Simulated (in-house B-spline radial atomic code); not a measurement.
# Rf¹²⁺: density, ELF and screening along the radius

Aim: the shell structure of Rf¹²⁺ in the radial density, the electron localisation function and the screened nuclear charge, under several settings.

The numbers are computed with in-house B-spline radial atomic code version 1 (several methods, spin-polarised, as named in each step; spherical all-electron atom at the radial basis limit), except any that are marked as measured or tabulated.

## 1. Starting point

| Quantity | Value |
| --- | --- |
| element | rutherfordium (Z = 104) |
| charge | +12 |
| electrons | 92 |
| configuration | [Rn] 5f6 |
| nucleus | point (non-relativistic runs) or finite (X2C runs) |

The outer shells:

[Rn] 5f6
```
[Rn] core
5f [↑ ][↑ ][↑ ][↑ ][↑ ][↑ ][  ]
```

Where spins are not typed, each open shell is filled with up spins first.

## 2. LDA (VWN5), non-rel.

Settings of the run:

```ini
Z = 104
electrons = 92.0
configuration = [Rn] 5f6
hamiltonian = nr
method = lda,vwn
spin_polarised = True
```

Command:

```sh
$ python run_scf.py task.json out
```

The settings of every run stand in task.json; they run in order.

Results of the run (chosen fields of its result record, rounded):

```text
status: converged
scf [iteration, energy, orbital gradient]:
  - [1, -34205.1542656, 2.2]
  - [2, -34254.0199816, 1.29]
  - [3, -34280.2814729, 0.314]
  - [4, -34281.6686281, 0.0931]
  - [5, -34281.7346971, 0.0375]
  - [6, -34281.7541106, 0.00951]
  - [7, -34281.7546615, 0.000265]
  - [8, -34281.7546619, 9.77e-06]
  - [9, -34281.7546619, 5.78e-07]
energy [hartree]: {"total": -34281.7546619, "kinetic": 34273.9056917, "nuclear": -80540.0536807, "coulomb": 12495.1435845, "xc": -510.750257319}
orbitals [hartree, bohr; first row names the columns]:
  - ["name", "occ", "eps", "<r>", "<r^2>", "<1/r>", "r_max", "density_at_nucleus", "spin_orbit_zeta"]
  - ["1s up", 1.0, -4768.738, 0.014533, 0.00028208, 103.39, 0.0096549, 353880.0, "-"]
  - ["1s down", 1.0, -4768.738, 0.014533, 0.00028208, 103.39, 0.0096549, 353880.0, "-"]
  - ["2s up", 1.0, -855.49584, 0.060547, 0.0042913, 24.647, 0.052063, 40170.0, "-"]
  - ["2s down", 1.0, -855.48625, 0.060546, 0.0042912, 24.648, 0.052062, 40171.0, "-"]
  - ["2p up", 3.0, -831.5405, 0.050974, 0.0031395, 24.706, 0.040216, "-", 111.82]
  - ["2p down", 3.0, -831.53465, 0.050973, 0.0031394, 24.706, 0.040216, "-", 111.82]
  - ["3s up", 1.0, -231.20252, 0.14931, 0.025368, 9.814, 0.13965, 9511.8, "-"]
  - ["3s down", 1.0, -231.13374, 0.14931, 0.025368, 9.8144, 0.13964, 9512.9, "-"]
  - ["3p up", 3.0, -219.13007, 0.14114, 0.022994, 9.7891, 0.13047, "-", 25.928]
  - ["3p down", 3.0, -219.06545, 0.14113, 0.022993, 9.7897, 0.13046, "-", 25.932]
  - ["3d up", 5.0, -196.4931, 0.12167, 0.017194, 9.7554, 0.10111, "-", 4.4254]
  - ["3d down", 5.0, -196.44225, 0.12166, 0.017191, 9.7564, 0.1011, "-", 4.4266]
  - ["4s up", 1.0, -68.635047, 0.31173, 0.10915, 4.5573, 0.29965, 2690.0, "-"]
  - ["4s down", 1.0, -68.594489, 0.31161, 0.10906, 4.5588, 0.29964, 2691.5, "-"]
  - ["4p up", 3.0, -62.814691, 0.30916, 0.10811, 4.4908, 0.29526, "-", 7.1128]
  - ["4p down", 3.0, -62.77321, 0.30903, 0.10801, 4.4922, 0.29525, "-", 7.1168]
  - ["4d up", 5.0, -51.880156, 0.30124, 0.10395, 4.3613, 0.28117, "-", 1.1282]
  - ["4d down", 5.0, -51.835763, 0.3011, 0.10384, 4.3625, 0.28118, "-", 1.1287]
  - ["5s up", 1.0, -22.035745, 0.61266, 0.41832, 2.2388, 0.59254, 782.14, "-"]
  - ["5s down", 1.0, -21.84063, 0.61223, 0.41784, 2.2414, 0.59182, 784.46, "-"]
  - ["5p up", 3.0, -19.557261, 0.62863, 0.44203, 2.1606, 0.60351, "-", 1.9775]
  - ["5p down", 3.0, -19.360876, 0.62831, 0.44173, 2.1628, 0.60273, "-", 1.9827]
  - ["4f up", 7.0, -36.55682, 0.28066, 0.090852, 4.1702, 0.23239, "-", 0.25768]
  - ["4f down", 7.0, -36.498062, 0.28054, 0.090742, 4.1709, 0.23247, "-", 0.25773]
  - ["5d up", 5.0, -15.077262, 0.6665, 0.50092, 1.9944, 0.62747, "-", 0.27991]
  - ["5d down", 5.0, -14.880468, 0.66667, 0.50148, 1.995, 0.62662, "-", 0.28028]
  - ["6s up", 1.0, -8.7518294, 1.1805, 1.5412, 1.1204, 1.1463, 219.37, "-"]
  - ["6s down", 1.0, -8.6625666, 1.1887, 1.5619, 1.11, 1.1521, 214.22, "-"]
  - ["6p up", 3.0, -7.8129625, 1.2428, 1.7109, 1.0591, 1.2013, "-", 0.53102]
  - ["6p down", 3.0, -7.735689, 1.2521, 1.7356, 1.0486, 1.2083, "-", 0.51763]
  - ["5f up", 6.0, -9.4208195, 0.75793, 0.65811, 1.6931, 0.67852, "-", 0.048224]
sum_r [bohr^k]: {"-1": 774.4236, "1": 38.29926, "2": 29.45598}
density_at_nucleus [bohr^-3]: 814503.2
spin_density_at_nucleus [bohr^-3]: -0.90263
mass_velocity [hartree]: -10158.89
darwin [hartree]: 7085.601
radius_at_0.001 [bohr]: 2.529
radius_enclosing_fraction [bohr]: {"0.5": 0.2869, "0.9": 0.9603, "0.99": 1.686}
slater [hartree]:
  F0(6p up,6p up): 0.72143
  F2(6p up,6p up): 0.3989
  F0(6p up,6p down): 0.71878
  F2(6p up,6p down): 0.39783
  F0(6p up,5f up): 0.84474
  F2(6p up,5f up): 0.33662
  G2(6p up,5f up): 0.12814
  G4(6p up,5f up): 0.11108
  F0(6p down,6p down): 0.71617
  F2(6p down,6p down): 0.39682
  F0(6p down,5f up): 0.83954
  F2(6p down,5f up): 0.33264
  F0(5f up,5f up): 1.1859
  F2(5f up,5f up): 0.61456
  F4(5f up,5f up): 0.41399
  F6(5f up,5f up): 0.30944
```

It took 0.53 s on 1 thread, shared host.

radius_at_0.001 is where the density falls to 0.001 electrons per bohr³.

The record's radial tables, every 2nd point:

| r (bohr) | 4πr²n (1/bohr) | ELF | screened charge r·V (e) | reduced gradient s | 4πr²(n↑−n↓) |
| --- | --- | --- | --- | --- | --- |
| 0.00249 | 37.83 | 0.9983 | 102.1 | 0.4263 | -0.00004 |
| 0.00382 | 67.62 | 0.9963 | 101.1 | 0.4648 | -0.00008 |
| 0.00585 | 104.6 | 0.9887 | 99.66 | 0.5259 | -0.0001218 |
| 0.00897 | 132.3 | 0.9419 | 97.58 | 0.6152 | -0.0001832 |
| 0.0138 | 132.4 | 0.6490 | 94.63 | 0.6738 | -0.0003395 |
| 0.0211 | 129.9 | 0.3373 | 90.59 | 0.4524 | -0.0008589 |
| 0.0323 | 172.7 | 0.5960 | 85.03 | 0.2650 | -0.0008237 |
| 0.0495 | 195.7 | 0.6494 | 77.75 | 0.3960 | 0.02243 |
| 0.0759 | 173.9 | 0.3950 | 68.72 | 0.2925 | 0.2718 |
| 0.116 | 197.1 | 0.6609 | 58.10 | 0.2940 | 1.490 |
| 0.178 | 140.2 | 0.3501 | 46.58 | 0.3062 | 3.302 |
| 0.273 | 150.2 | 0.7131 | 35.03 | 0.2923 | 1.091 |
| 0.419 | 61.85 | 0.2613 | 25.71 | 0.4714 | 1.996 |
| 0.642 | 53.43 | 0.7011 | 18.29 | 0.3652 | 10.03 |
| 0.983 | 20.55 | 0.3509 | 13.96 | 0.5612 | 5.264 |
| 1.51 | 6.803 | 0.7410 | 12.23 | 1.120 | 0.3620 |
| 2.31 | 0.2480 | 0.1243 | 12.00 | 6.120 | -0.005967 |
| 3.54 | 0.0002393 | 0.00002 | 12.00 | 94.07 | -0.00002 |

## 3. PBE, non-rel.

Settings of the run:

```ini
Z = 104
electrons = 92.0
configuration = [Rn] 5f6
hamiltonian = nr
method = pbe,pbe
spin_polarised = True
```

Results of the run:

```text
status: converged
iterations: 9
energy [hartree]: {"total": -34293.447007, "kinetic": 34287.8500876, "nuclear": -80554.9537025, "coulomb": 12496.1792007, "xc": -522.522592863}
orbitals [hartree, bohr; first row names the columns]:
  - ["name", "occ", "eps", "<r>"]
  - ["1s up", 1.0, -4771.2363, 0.014528]
  - ["1s down", 1.0, -4771.2364, 0.014528]
  - ["2s up", 1.0, -855.82518, 0.060528]
  - ["2s down", 1.0, -855.81839, 0.060527]
  - ["2p up", 3.0, -831.68692, 0.050966]
  - ["2p down", 3.0, -831.68303, 0.050966]
  - ["3s up", 1.0, -231.27487, 0.14925]
  - ["3s down", 1.0, -231.20113, 0.14925]
  - ["3p up", 3.0, -219.15121, 0.14111]
  - ["3p down", 3.0, -219.08303, 0.1411]
  - ["3d up", 5.0, -196.49126, 0.12166]
  - ["3d down", 5.0, -196.4403, 0.12164]
  - ["4s up", 1.0, -68.669524, 0.31142]
  - ["4s down", 1.0, -68.641034, 0.31132]
  - ["4p up", 3.0, -62.827646, 0.30892]
  - ["4p down", 3.0, -62.797524, 0.30881]
  - ["4d up", 5.0, -51.875008, 0.30107]
  - ["4d down", 5.0, -51.839674, 0.30095]
  - ["5s up", 1.0, -22.058799, 0.61263]
  - ["5s down", 1.0, -21.850785, 0.61199]
  - ["5p up", 3.0, -19.572283, 0.62866]
  - ["5p down", 3.0, -19.362048, 0.62812]
  - ["4f up", 7.0, -36.538141, 0.28057]
  - ["4f down", 7.0, -36.482695, 0.28049]
  - ["5d up", 5.0, -15.08322, 0.66651]
  - ["5d down", 5.0, -14.871038, 0.66651]
  - ["6s up", 1.0, -8.7381953, 1.1807]
  - ["6s down", 1.0, -8.649445, 1.1898]
  - ["6p up", 3.0, -7.798138, 1.2433]
  - ["6p down", 3.0, -7.7229874, 1.2532]
  - ["5f up", 6.0, -9.4176313, 0.75772]
sum_r [bohr^k]: {"-1": 774.5669, "1": 38.29739, "2": 29.45598}
```

Run time: 0.31 s. Hardware: 1 thread, shared host.

Fields along the radius, from the same record (one point in 4):

| r (bohr) | 4πr²n (1/bohr) | ELF | screened charge r·V (e) | reduced gradient s | 4πr²(n↑−n↓) |
| --- | --- | --- | --- | --- | --- |
| 0.00249 | 37.87 | 0.9983 | 102.1 | 0.4263 | -0.00003 |
| 0.00586 | 104.9 | 0.9886 | 99.66 | 0.5263 | -0.00010 |
| 0.0138 | 132.4 | 0.6488 | 94.63 | 0.6741 | -0.0003189 |
| 0.0323 | 172.8 | 0.5963 | 85.02 | 0.2648 | -0.0008745 |
| 0.0759 | 173.8 | 0.3948 | 68.72 | 0.2923 | 0.2700 |
| 0.178 | 140.1 | 0.3496 | 46.57 | 0.3062 | 3.301 |
| 0.419 | 61.67 | 0.2599 | 25.71 | 0.4726 | 1.968 |
| 0.984 | 20.45 | 0.3492 | 13.95 | 0.5606 | 5.253 |
| 2.31 | 0.2513 | 0.1263 | 12.00 | 6.038 | -0.006019 |

## 4. Hartree-Fock, non-rel.

Settings of the run:

```ini
Z = 104
electrons = 92.0
configuration = [Rn] 5f6
hamiltonian = nr
method = hf
spin_polarised = True
```

Results of the run:

```text
status: converged
iterations: 10
energy [hartree]: {"total": -34289.1611057, "kinetic": 34289.1609134, "nuclear": -80554.3581383, "coulomb": 12493.737294, "exact_exchange": -517.701174872}
orbitals [hartree, bohr; first row names the columns]:
  - ["name", "occ", "eps", "<r>"]
  - ["1s up", 1.0, -4799.8894, 0.014527]
  - ["1s down", 1.0, -4799.8897, 0.014527]
  - ["2s up", 1.0, -868.36193, 0.060507]
  - ["2s down", 1.0, -868.34758, 0.060506]
  - ["2p up", 3.0, -843.01711, 0.050993]
  - ["2p down", 3.0, -843.00783, 0.050991]
  - ["3s up", 1.0, -237.74429, 0.1491]
  - ["3s down", 1.0, -237.60797, 0.14909]
  - ["3p up", 3.0, -225.0412, 0.1411]
  - ["3p down", 3.0, -224.89763, 0.14108]
  - ["3d up", 5.0, -201.58552, 0.12179]
  - ["3d down", 5.0, -201.43554, 0.12175]
  - ["4s up", 1.0, -72.169518, 0.31021]
  - ["4s down", 1.0, -72.116658, 0.30997]
  - ["4p up", 3.0, -65.984724, 0.30792]
  - ["4p down", 3.0, -65.9274, 0.30764]
  - ["4d up", 5.0, -54.475653, 0.30031]
  - ["4d down", 5.0, -54.40606, 0.29995]
  - ["5s up", 1.0, -23.802474, 0.61203]
  - ["5s down", 1.0, -23.364462, 0.61077]
  - ["5p up", 3.0, -21.09357, 0.62855]
  - ["5p down", 3.0, -20.603857, 0.62741]
  - ["4f up", 7.0, -38.391278, 0.28018]
  - ["4f down", 7.0, -38.229498, 0.2803]
  - ["5d up", 5.0, -16.1791, 0.66797]
  - ["5d down", 5.0, -15.541126, 0.66797]
  - ["6s up", 1.0, -9.2633985, 1.1872]
  - ["6s down", 1.0, -9.1406823, 1.1986]
  - ["6p up", 3.0, -8.1144878, 1.2494]
  - ["6p down", 3.0, -8.0071852, 1.2626]
  - ["5f up", 6.0, -9.9802602, 0.7556]
sum_r [bohr^k]: {"-1": 774.5611, "1": 38.33589, "2": 29.56437}
```

It took 0.52 s on 1 thread, shared host.

Fields along the radius, from the same record (one point in 4):

| r (bohr) | 4πr²n (1/bohr) | ELF | screened charge r·V (e) | reduced gradient s | 4πr²(n↑−n↓) |
| --- | --- | --- | --- | --- | --- |
| 0.00250 | 38.09 | 0.9983 | 102.1 | 0.4264 | -0.00007 |
| 0.00587 | 105.0 | 0.9886 | 99.65 | 0.5265 | -0.0001984 |
| 0.0138 | 132.4 | 0.6488 | 94.63 | 0.6744 | -0.0006209 |
| 0.0324 | 173.2 | 0.5990 | 84.98 | 0.2648 | -0.003146 |
| 0.0763 | 173.9 | 0.3950 | 68.60 | 0.2887 | 0.2689 |
| 0.179 | 139.6 | 0.3469 | 46.42 | 0.3007 | 3.340 |
| 0.421 | 60.82 | 0.2529 | 25.63 | 0.4681 | 1.989 |
| 0.990 | 20.07 | 0.3451 | 13.93 | 0.5641 | 5.145 |
| 2.33 | 0.2373 | 0.1217 | 12.00 | 6.215 | -0.009225 |

## 5. SCAN, non-rel.

Settings of the run:

```ini
Z = 104
electrons = 92.0
configuration = [Rn] 5f6
hamiltonian = nr
method = scan,scan
spin_polarised = True
```

Results of the run:

```text
status: converged
iterations: 8
energy [hartree]: {"total": -34295.1401399, "kinetic": 34289.5490311, "nuclear": -80554.9503345, "coulomb": 12494.4994524, "xc": -524.238288872}
orbitals [hartree, bohr; first row names the columns]:
  - ["name", "occ", "eps", "<r>"]
  - ["1s up", 1.0, -4775.3354, 0.014528]
  - ["1s down", 1.0, -4775.3356, 0.014528]
  - ["2s up", 1.0, -857.53476, 0.060501]
  - ["2s down", 1.0, -857.52288, 0.0605]
  - ["2p up", 3.0, -833.17795, 0.050959]
  - ["2p down", 3.0, -833.17094, 0.050958]
  - ["3s up", 1.0, -232.27659, 0.14915]
  - ["3s down", 1.0, -232.23328, 0.14915]
  - ["3p up", 3.0, -219.95456, 0.14109]
  - ["3p down", 3.0, -219.90867, 0.14109]
  - ["3d up", 5.0, -196.96318, 0.12175]
  - ["3d down", 5.0, -196.91499, 0.12174]
  - ["4s up", 1.0, -69.301636, 0.31081]
  - ["4s down", 1.0, -69.277653, 0.31071]
  - ["4p up", 3.0, -63.332912, 0.30856]
  - ["4p down", 3.0, -63.303883, 0.30845]
  - ["4d up", 5.0, -52.194468, 0.30109]
  - ["4d down", 5.0, -52.154911, 0.30095]
  - ["5s up", 1.0, -22.349206, 0.6119]
  - ["5s down", 1.0, -22.085575, 0.61178]
  - ["5p up", 3.0, -19.797197, 0.62808]
  - ["5p down", 3.0, -19.531241, 0.62825]
  - ["4f up", 7.0, -36.71289, 0.28071]
  - ["4f down", 7.0, -36.64929, 0.28058]
  - ["5d up", 5.0, -15.207708, 0.66609]
  - ["5d down", 5.0, -14.940716, 0.66723]
  - ["6s up", 1.0, -8.7779015, 1.1857]
  - ["6s down", 1.0, -8.7002289, 1.1937]
  - ["6p up", 3.0, -7.8232719, 1.246]
  - ["6p down", 3.0, -7.7458903, 1.255]
  - ["5f up", 6.0, -9.4472663, 0.75712]
sum_r [bohr^k]: {"-1": 774.5668, "1": 38.3142, "2": 29.49472}
```

Wall time 0.52 s (1 thread, shared host).

Meta-GGA runs start from a PBE run whose iterations are not counted.

Fields along the radius, from the same record (one point in 4):

| r (bohr) | 4πr²n (1/bohr) | ELF | screened charge r·V (e) | reduced gradient s | 4πr²(n↑−n↓) |
| --- | --- | --- | --- | --- | --- |
| 0.00249 | 37.87 | 0.9983 | 102.1 | 0.4262 | -0.0001892 |
| 0.00586 | 104.9 | 0.9886 | 99.66 | 0.5263 | -0.0005363 |
| 0.0138 | 132.4 | 0.6489 | 94.63 | 0.6744 | -0.001221 |
| 0.0323 | 172.8 | 0.5965 | 85.03 | 0.2644 | -0.003389 |
| 0.0760 | 173.7 | 0.3943 | 68.69 | 0.2914 | 0.2773 |
| 0.178 | 140.0 | 0.3492 | 46.58 | 0.3065 | 3.306 |
| 0.419 | 61.57 | 0.2591 | 25.71 | 0.4733 | 1.954 |
| 0.985 | 20.36 | 0.3475 | 13.96 | 0.5606 | 5.203 |
| 2.31 | 0.2484 | 0.1253 | 12.00 | 6.118 | -0.006614 |

## 6. M06-L, non-rel.

Settings of the run:

```ini
Z = 104
electrons = 92.0
configuration = [Rn] 5f6
hamiltonian = nr
method = m06l
spin_polarised = True
```

Results of the run:

```text
status: converged
iterations: 8
energy [hartree]: {"total": -34293.8509652, "kinetic": 34287.824117, "nuclear": -80554.3746108, "coulomb": 12495.7159136, "xc": -523.016385015}
orbitals [hartree, bohr; first row names the columns]:
  - ["name", "occ", "eps", "<r>"]
  - ["1s up", 1.0, -4775.002, 0.014529]
  - ["1s down", 1.0, -4775.0019, 0.014529]
  - ["2s up", 1.0, -858.21612, 0.060514]
  - ["2s down", 1.0, -858.20743, 0.060513]
  - ["2p up", 3.0, -833.51175, 0.050983]
  - ["2p down", 3.0, -833.50627, 0.050982]
  - ["3s up", 1.0, -232.5396, 0.14912]
  - ["3s down", 1.0, -232.43234, 0.14911]
  - ["3p up", 3.0, -220.18464, 0.14108]
  - ["3p down", 3.0, -220.08766, 0.14107]
  - ["3d up", 5.0, -197.24836, 0.12173]
  - ["3d down", 5.0, -197.17808, 0.1217]
  - ["4s up", 1.0, -69.389948, 0.31051]
  - ["4s down", 1.0, -69.354994, 0.31038]
  - ["4p up", 3.0, -63.408424, 0.30831]
  - ["4p down", 3.0, -63.369133, 0.30816]
  - ["4d up", 5.0, -52.266534, 0.30086]
  - ["4d down", 5.0, -52.2157, 0.3007]
  - ["5s up", 1.0, -22.418098, 0.61231]
  - ["5s down", 1.0, -22.134387, 0.61148]
  - ["5p up", 3.0, -19.85773, 0.62849]
  - ["5p down", 3.0, -19.570521, 0.62782]
  - ["4f up", 7.0, -36.757115, 0.28058]
  - ["4f down", 7.0, -36.675989, 0.28046]
  - ["5d up", 5.0, -15.255627, 0.66621]
  - ["5d down", 5.0, -14.965104, 0.66642]
  - ["6s up", 1.0, -8.7457752, 1.1832]
  - ["6s down", 1.0, -8.6572469, 1.1952]
  - ["6p up", 3.0, -7.7871723, 1.2458]
  - ["6p down", 3.0, -7.7148119, 1.258]
  - ["5f up", 6.0, -9.4686604, 0.75605]
sum_r [bohr^k]: {"-1": 774.5613, "1": 38.30503, "2": 29.47565}
```

Run time: 0.52 s. Hardware: 1 thread, shared host.

The record's radial tables, every 4th point:

| r (bohr) | 4πr²n (1/bohr) | ELF | screened charge r·V (e) | reduced gradient s | 4πr²(n↑−n↓) |
| --- | --- | --- | --- | --- | --- |
| 0.00250 | 38.10 | 0.9983 | 102.1 | 0.4260 | 0.00004 |
| 0.00586 | 104.9 | 0.9886 | 99.66 | 0.5265 | 0.00008 |
| 0.0138 | 132.4 | 0.6488 | 94.63 | 0.6747 | -0.00009 |
| 0.0324 | 173.2 | 0.5991 | 84.98 | 0.2645 | -0.0003369 |
| 0.0761 | 173.7 | 0.3940 | 68.66 | 0.2905 | 0.2732 |
| 0.179 | 139.5 | 0.3465 | 46.42 | 0.3013 | 3.314 |
| 0.420 | 61.04 | 0.2546 | 25.66 | 0.4722 | 2.011 |
| 0.987 | 20.14 | 0.3431 | 13.94 | 0.5622 | 5.180 |
| 2.32 | 0.2206 | 0.1061 | 12.00 | 6.662 | -0.006758 |

## 7. Results

| run | total energy (hartree) | highest level (eV) | radius holding 50 / 90 / 99 % (bohr) | radius at n = 0.001 (bohr) | ELF minima on the full grid (bohr) |
| --- | --- | --- | --- | --- | --- |
| LDA (VWN5), non-rel. | -34281.7547 | -210.50 | 0.287 / 0.960 / 1.69 | 2.53 | 0.021, 0.076, 0.18, 0.42, 0.98 |
| PBE, non-rel. | -34293.4470 | -210.15 | 0.287 / 0.960 / 1.69 | 2.53 | 0.021, 0.076, 0.18, 0.42, 0.98 |
| Hartree-Fock, non-rel. | -34289.1611 | -217.89 | 0.287 / 0.961 / 1.69 | 2.54 | 0.021, 0.076, 0.18, 0.42, 0.99 |
| SCAN, non-rel. | -34295.1401 | -210.78 | 0.287 / 0.961 / 1.69 | 2.53 | 0.021, 0.076, 0.18, 0.42, 0.98 |
| M06-L, non-rel. | -34293.8510 | -209.93 | 0.287 / 0.960 / 1.69 | 2.51 | 0.021, 0.076, 0.18, 0.42, 0.99 |

In the first run ELF has 5 minima on the grid, which mark the borders between shells. On the record's full grid the screened charge (r times the electrostatic potential) falls from 103.8 near the nucleus to 12.00 at 4.4 bohr; far out it tends to the net charge, 12. The grid is coarse (about 24 % a step), so the places of minima are rough.
